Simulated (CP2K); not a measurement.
**CH7B2N (SMILES BN(B)C): a chain of runs**

Wanted: a structure relaxation (PM6), then the harmonic vibrations, then a saddle-point search of CH7B2N. 

The results are computed with CP2K 2026.2.

2 further runs of the same task are left out: 2 set aside as unsound or not needed.

**1. The system as given**

CH7B2N: 11 atoms, total charge 0, spin state singlet. SMILES: `BN(B)C`. Geometry: relaxed at GFN2-xTB. The run starts from this shape.

Bond lengths: B1–N2 1.410 Å, N2–B3 1.413 Å, N2–C4 1.461 Å, B1–H5 1.173 Å, B1–H6 1.168 Å, B3–H7 1.173 Å, B3–H8 1.167 Å, C4–H9 1.091 Å, C4–H10 1.088 Å, C4–H11 1.091 Å. Some angles: B1–N2–B3 123.2°, B1–N2–C4 119.5°, B3–N2–C4 117.4°, N2–B1–H5 119.8°, N2–B1–H6 119.4°, N2–B3–H7 119.4°, N2–B3–H8 119.5°, N2–C4–H9 110.3°, N2–C4–H10 110.7°, N2–C4–H11 110.3°.

**2. A structure relaxation at PM6 (run 1)**

job.inp

```
&GLOBAL
   PROJECT_NAME job
   RUN_TYPE GEO_OPT
   PRINT_LEVEL LOW
&END GLOBAL

&FORCE_EVAL
   METHOD QS
   &DFT
      CHARGE 0
      MULTIPLICITY 1
      ! Quickstep
      &QS
         METHOD PM6
         EPS_DEFAULT 1.0E-10
         &SE
            &COULOMB
               CUTOFF [angstrom] 50
               RC_RANGE [angstrom] 0
            &END COULOMB
            &EXCHANGE
               CUTOFF [angstrom] 50
               RC_RANGE [angstrom] 0
            &END EXCHANGE
         &END SE
      &END QS
      ! isolated system
      &POISSON
         PERIODIC NONE
         POISSON_SOLVER ANALYTIC
      &END POISSON
      &SCF
         SCF_GUESS ATOMIC
         EPS_SCF 1.0E-07
         MAX_SCF 150
         &DIAGONALIZATION
            ALGORITHM STANDARD
         &END DIAGONALIZATION
         &MIXING
            METHOD DIRECT_P_MIXING
            ALPHA 0.4
         &END MIXING
      &END SCF
      &PRINT
         &MOMENTS
            PERIODIC F
            REFERENCE COM
            MAX_MOMENT 1
         &END MOMENTS
         &MULLIKEN OFF
         &END MULLIKEN
         &HIRSHFELD OFF
         &END HIRSHFELD
      &END PRINT
   &END DFT
   &SUBSYS
      &CELL
         ABC [angstrom] 12.7 13.4 14.3
         PERIODIC NONE
      &END CELL
      &COORD
         UNIT bohr
         B     -1.3844323     2.4934369    -0.0069542
         N     -0.1249487     0.1601165     0.2492738
         B      0.1868183    -1.0829831     2.5922318
         C      0.9191817    -1.0730243    -1.9900895
         H     -1.5838740     3.4224641    -2.0094214
         H     -2.2274958     3.4697828     1.7832212
         H      1.2588977    -3.0211618     2.6604887
         H     -0.6231372    -0.1626487     4.4257197
         H      2.9424925    -1.3924069    -1.7547997
         H      0.6236474     0.0881368    -3.6617223
         H      0.0128501    -2.9017123    -2.2879292
      &END COORD
      &TOPOLOGY
         &CENTER_COORDINATES
         &END CENTER_COORDINATES
      &END TOPOLOGY
   &END SUBSYS
&END FORCE_EVAL

&MOTION
   &GEO_OPT
      OPTIMIZER BFGS
      MAX_ITER 100
      MAX_FORCE 1.0E-04
      RMS_FORCE 6.7E-05
   &END GEO_OPT
   &PRINT
      &TRAJECTORY
         &EACH
            GEO_OPT 1
         &END EACH
      &END TRAJECTORY
      &FORCES ON
         &EACH
            GEO_OPT 1
         &END EACH
      &END FORCES
      &RESTART OFF
      &END RESTART
      &RESTART_HISTORY OFF
      &END RESTART_HISTORY
   &END PRINT
&END MOTION
```

On the command line:

```
OMP_NUM_THREADS=1 cp2k.psmp -i job.inp > job.out 2>&1
```

What it wrote:

```text
CP2K| version string:                                       CP2K version 2026.2
[...]
 GLOBAL| Method name                                                        CP2K
[...]
 GLOBAL| Run type                                                        GEO_OPT
[...]
                             - Atoms:                                         11
[...]
                             - Spherical basis functions:                     23
[...]
 Number of electrons:                                                         22
[...]
     1 P_Mix/Diag. 0.40E+00    0.0     0.81399124       -12.2868038491 -1.23E+01
[...]
  *** SCF run converged in    18 steps ***
[...]
 ENERGY| Total FORCE_EVAL ( QS ) energy [hartree]            -18.698897111709702
[...]
 OPT| Step number                                                              0
[...]
 OPT| Total energy [hartree]                                      -18.6988971117
[...]
 OPT| Step number                                                              7
[...]
 OPT| Total energy [hartree]                                      -18.7010686326
[...]
 OPT| Step number                                                              8
[...]
 OPT| Total energy [hartree]                                      -18.7010694811
[...]
 ***                    GEOMETRY OPTIMIZATION COMPLETED                      ***
[...]
    10 DIIS/Diag.  0.76E-07    0.0     0.00000007       -18.7010694811 -2.56E-13
  *** SCF run converged in    10 steps ***
  Core-core repulsion energy [eV]:                           1287.06389556293243
  Core Hamiltonian energy [eV]:                              -770.05887481525917
  Two-electron integral energy [eV]:                        -2051.77400185121769
  Electronic energy [eV]:                                   -1795.94587574086836
  Total energy [eV]:                                         -508.88198017793570
  Atomic reference energy [eV]:                               507.85024469577434
  Heat of formation [kcal/mol]:                               -23.79238732131708
[...]
 SE_DIPOLE| Moment [Debye]         -0.68036912       0.79503512       1.46772276
 SE_DIPOLE| Derivative [a.u.]       0.00000000       0.00000000       0.00000000
 ENERGY| Total FORCE_EVAL ( QS ) energy [hartree]            -18.701069481085064
[...]
```

Wall time 0.44 s (1 thread of Arm Neoverse V1, shared host).

The path in brief:

```csv
step,energy from the first frame kept (eV),largest force (eV/Å)
1,0.0000,0.1849
2,-0.0062,0.0906
3,-0.0088,0.0840
4,-0.0129,0.1019
5,-0.0154,0.0937
6,-0.0162,0.0359
7,-0.0163,0.0135
8,-0.0164,0.0050
9,-0.0164,0.0050
```

After the run. Bond lengths: B1–N2 1.416 Å, N2–B3 1.418 Å, N2–C4 1.467 Å, B1–H5 1.189 Å, B1–H6 1.190 Å, B3–H7 1.189 Å, B3–H8 1.190 Å, C4–H9 1.105 Å, C4–H10 1.105 Å, C4–H11 1.105 Å. Some angles: B1–N2–B3 118.9°, B1–N2–C4 120.8°, B3–N2–C4 120.3°, N2–B1–H5 120.5°, N2–B1–H6 118.9°, N2–B3–H7 120.4°, N2–B3–H8 118.8°, N2–C4–H9 111.5°, N2–C4–H10 111.8°, N2–C4–H11 111.5°.

**3. The harmonic vibrations at PM6 (run 2)**

gas.inp

```
&FORCE_EVAL
  METHOD QUICKSTEP
  &DFT
    ! Quickstep
    &QS
      METHOD PM6
      EPS_DEFAULT 1.0E-10
      &SE
        &COULOMB
          CUTOFF [angstrom] 50
          RC_RANGE [angstrom] 0
        &END COULOMB
        &EXCHANGE
          CUTOFF [angstrom] 50
          RC_RANGE [angstrom] 0
        &END EXCHANGE
      &END SE
    &END QS
    &POISSON
      PERIODIC NONE
      POISSON_SOLVER ANALYTIC
    &END POISSON
    &SCF
      SCF_GUESS ATOMIC
      EPS_SCF 1.0E-08
      MAX_SCF 150
      &DIAGONALIZATION
        ALGORITHM STANDARD
      &END DIAGONALIZATION
      &MIXING
        METHOD DIRECT_P_MIXING
        ALPHA 0.4
      &END MIXING
    &END SCF
    &PRINT
      &MOMENTS
        PERIODIC F
        REFERENCE COM
        MAX_MOMENT 1
      &END MOMENTS
      &MULLIKEN OFF
      &END MULLIKEN
      &HIRSHFELD OFF
      &END HIRSHFELD
    &END PRINT
  &END DFT
  &SUBSYS
    &CELL
      ABC 12.8 13.4 14.3
      PERIODIC NONE
    &END CELL
    &COORD
      UNIT bohr
      B     10.2624733    14.9002392    13.1713325
      N     11.5424094    12.5560679    13.3430047
      B     11.8016930    11.3970875    15.7440964
      C     12.5839659    11.3385306    11.0810875
      H     10.0142899    15.9211032    11.1853513
      H      9.4409905    15.8289394    15.0470236
      H     12.8667030     9.4300716    15.9495625
      H     10.9359887    12.4274796    17.5452227
      H     14.6383269    11.0145503    11.2624956
      H     12.2952158    12.5020747     9.3710630
      H     11.6828463     9.4892408    10.7247098
    &END COORD
    &TOPOLOGY
      &CENTER_COORDINATES
      &END CENTER_COORDINATES
    &END TOPOLOGY
  &END SUBSYS
&END FORCE_EVAL

&VIBRATIONAL_ANALYSIS
  DX 0.01
  INTENSITIES T
  NPROC_REP 1
  &PRINT
    &PROGRAM_RUN_INFO ON
    &END PROGRAM_RUN_INFO
  &END PRINT
&END VIBRATIONAL_ANALYSIS

&GLOBAL
  PROJECT gas
  RUN_TYPE VIBRATIONAL_ANALYSIS
  PRINT_LEVEL LOW
&END GLOBAL
```

On the command line:

```
OMP_NUM_THREADS=1 cp2k.psmp gas.inp > gas.out
```

What it wrote:

```text
CP2K| version string:                                       CP2K version 2026.2
[...]
 GLOBAL| Method name                                                        CP2K
[...]
 GLOBAL| Run type                                           VIBRATIONAL_ANALYSIS
[...]
                             - Atoms:                                         11
[...]
                             - Spherical basis functions:                     23
[...]
  Dipole moment [Debye]
    X=   -0.00253811 Y=    0.00004073 Z=   -0.00820148     Total=     0.00858534
 VIB|
[...]
 VIB|Frequency (cm^-1)  1.4116432351E+01    2.7327575179E+02    3.2958568056E+02
 VIB|IR int (KM/Mole)   2.9681191981E-03    7.2516978807E+00    1.9228768224E+00
[...]
 VIB|Frequency (cm^-1)  2.6667584546E+03    2.7644107090E+03    2.8491934331E+03
 VIB|IR int (KM/Mole)   6.3143815963E+01    2.9324820280E+01    4.5144382219E+00
[...]
 VIB|Frequency (cm^-1)  2.8497699621E+03    2.9363837715E+03    2.9387001809E+03
 VIB|IR int (KM/Mole)   1.8625374935E+00    1.7092600539E+00    8.4565899757E+00
[...]
```

It took 2.1 s on 1 thread of Arm Neoverse V1, shared host.

**4. A saddle-point search at PM6 (run 3)**

gas.inp

```
&GLOBAL
    PROJECT gas
    RUN_TYPE GEO_OPT
    PRINT_LEVEL LOW
&END GLOBAL
&MOTION
    &GEO_OPT
        TYPE TRANSITION_STATE
        OPTIMIZER CG
        MAX_ITER 60
        MAX_FORCE 6.0E-4
        RMS_FORCE 4.0E-4
        &CG
            &LINE_SEARCH
                TYPE 2PNT
                &2PNT
                    MAX_ALLOWED_STEP 0.15
                    LINMIN_GRAD_ONLY T
                &END 2PNT
            &END LINE_SEARCH
        &END CG
        &TRANSITION_STATE
            METHOD DIMER
            &DIMER
                DR [angstrom] 0.01
                INTERPOLATE_GRADIENT T
                ANGLE_TOLERANCE [deg] 5.0
                &ROT_OPT
                    OPTIMIZER CG
                    MAX_ITER 10
                    &CG
                        &LINE_SEARCH
                            TYPE 2PNT
                            &2PNT
                                MAX_ALLOWED_STEP 0.15
                            &END 2PNT
                        &END LINE_SEARCH
                    &END CG
                &END ROT_OPT
                &DIMER_VECTOR
                     -0.04281  -0.02428  -0.00705
                      0.00689   0.00330   0.00127
                      0.03936   0.02227   0.00678
                     -0.00208  -0.00066  -0.00073
                     -0.06965  -0.03957  -0.01152
                     -0.05428  -0.03048  -0.00901
                      0.08137   0.04583   0.01471
                      0.02646   0.01580   0.00430
                     -0.10380  -0.52031   0.21561
                      0.49426   0.25618   0.09033
                     -0.40842   0.25623  -0.31054
                &END DIMER_VECTOR
            &END DIMER
        &END TRANSITION_STATE
    &END GEO_OPT
    # extra output
    &PRINT
        &TRAJECTORY
            &EACH
                GEO_OPT 1
            &END EACH
        &END TRAJECTORY
        &FORCES ON
            &EACH
                GEO_OPT 1
            &END EACH
        &END FORCES
        &RESTART OFF
        &END RESTART
        &RESTART_HISTORY OFF
        &END RESTART_HISTORY
    &END PRINT
&END MOTION
&FORCE_EVAL
    METHOD QS
    &DFT
        &QS
            METHOD PM6
            EPS_DEFAULT 1.0E-10
            &SE
                &COULOMB
                    CUTOFF [angstrom] 50
                    RC_RANGE [angstrom] 0
                &END COULOMB
                &EXCHANGE
                    CUTOFF [angstrom] 50
                    RC_RANGE [angstrom] 0
                &END EXCHANGE
            &END SE
        &END QS
        &POISSON
            PERIODIC NONE
            POISSON_SOLVER ANALYTIC
        &END POISSON
        # self-consistent field
        &SCF
            SCF_GUESS ATOMIC
            EPS_SCF 1.0E-08
            MAX_SCF 150
            &DIAGONALIZATION
                ALGORITHM STANDARD
            &END DIAGONALIZATION
            &MIXING
                METHOD DIRECT_P_MIXING
                ALPHA 0.4
            &END MIXING
        &END SCF
        &PRINT
            &MOMENTS
                PERIODIC F
                REFERENCE COM
                MAX_MOMENT 1
            &END MOMENTS
            &MULLIKEN OFF
            &END MULLIKEN
            &HIRSHFELD OFF
            &END HIRSHFELD
        &END PRINT
    &END DFT
    # structure
    &SUBSYS
        # vacuum box
        &CELL
            ABC 12.7 13.4 14.3
            PERIODIC NONE
        &END CELL
        &COORD
            UNIT bohr
            B     10.2220256    14.8772960    13.1646731
            N     11.5489214    12.5591860    13.3442084
            B     11.8388847    11.4181259    15.7505025
            C     12.5820006    11.3379032    11.0803978
            H      9.9484821    15.8837150    11.1744608
            H      9.3897033    15.8001400    15.0385123
            H     12.9435808     9.4733728    15.9634652
            H     10.9609936    12.4424047    17.5492875
            H     14.5402558    10.5229286    11.4662194
            H     12.7622257    12.7441316     9.4564106
            H     11.2969453     9.7313412    10.4312920
        &END COORD
        &TOPOLOGY
            &CENTER_COORDINATES
            &END CENTER_COORDINATES
        &END TOPOLOGY
    &END SUBSYS
&END FORCE_EVAL
```

On the command line:

```
OMP_NUM_THREADS=1 cp2k.psmp -i gas.inp -o gas.out
```

What it wrote:

```text
CP2K| version string:                                       CP2K version 2026.2
 CP2K| Input file name                                                   gas.inp

[... 189 lines left out ...]
 SE_DIPOLE| Dipole type                                             non-periodic
[... 318 lines left out ...]
 OPT| RMS step size is converged                                              NO
[... 344 lines left out ...]
 SE_DIPOLE| Moment [Debye]         -0.68751006       0.79774552       1.48757348
[... 321 lines left out ...]
  Step     Update method      Time    Convergence         Total energy    Change
[... 317 lines left out ...]
  Total energy [eV]:                                         -507.02426335490253
[... 281 lines left out ...]
 SE_DIPOLE| Moment [Debye]         -0.62581616       0.67647454       1.36005679
[... 333 lines left out ...]
  Step     Update method      Time    Convergence         Total energy    Change
[... 323 lines left out ...]
  Total energy [eV]:                                         -506.94020728595541
[... 278 lines left out ...]
 write_final_structure: Done!
[... 3 lines left out ...]
 -------------------------------------------------------------------------------
 -                                                                             -
 -                                T I M I N G                                  -
 -                                                                             -
 -------------------------------------------------------------------------------
 SUBROUTINE                       CALLS  ASD         SELF TIME        TOTAL TIME
                                MAXIMUM       AVERAGE  MAXIMUM  AVERAGE  MAXIMUM
 CP2K                                 1  1.0    0.002    0.002    8.379    8.379
 cp_geo_opt                           1  2.0    0.000    0.000    8.373    8.373
 geoopt_cg                           61  7.9    0.003    0.003    8.373    8.373
[... 6 lines of this table left out ...]
 scf_env_do_scf                     301 13.2    0.008    0.008    7.190    7.190
 scf_env_do_scf_inner_loop         5546 13.9    0.247    0.247    7.181    7.181
 cg_linmin                          121  7.5    0.000    0.000    4.965    4.965
 qs_scf_new_mos                    5546 14.9    0.042    0.042    4.690    4.690
 tslmin_2pnt                         60  6.0    0.001    0.001    3.557    3.557
 cp_rot_opt                          60  7.0    0.001    0.001    2.898    2.898
 -------------------------------------------------------------------------------

 -------------------------------------------------------------------------------
```

Run time: 8.7 s. Hardware: 1 thread of Arm Neoverse V1, shared host.

No converged result was reached.

**5. Results**

| quantity | value |
| --- | --- |
| run 1, PM6: total energy at the end | -18.70107 Eh |
| run 1, PM6: dipole moment | 1.80 D |
| run 1, PM6: heat of formation | -23.8 kcal/mol |
| run 2, PM6: lowest harmonic wavenumber | 14 cm⁻¹ |
| run 2, PM6: highest harmonic wavenumber | 2939 cm⁻¹ |
| run 2, PM6: zero-point energy | 223.9 kJ/mol |
| run 3, PM6 | no result (not converged) |

What this shows: The optimisation (run 1, PM6) took 8 steps. All 27 modes (run 2, PM6) are real, though the softest (14 cm⁻¹) is within numerical noise. 1 of the 3 runs did not end normally.
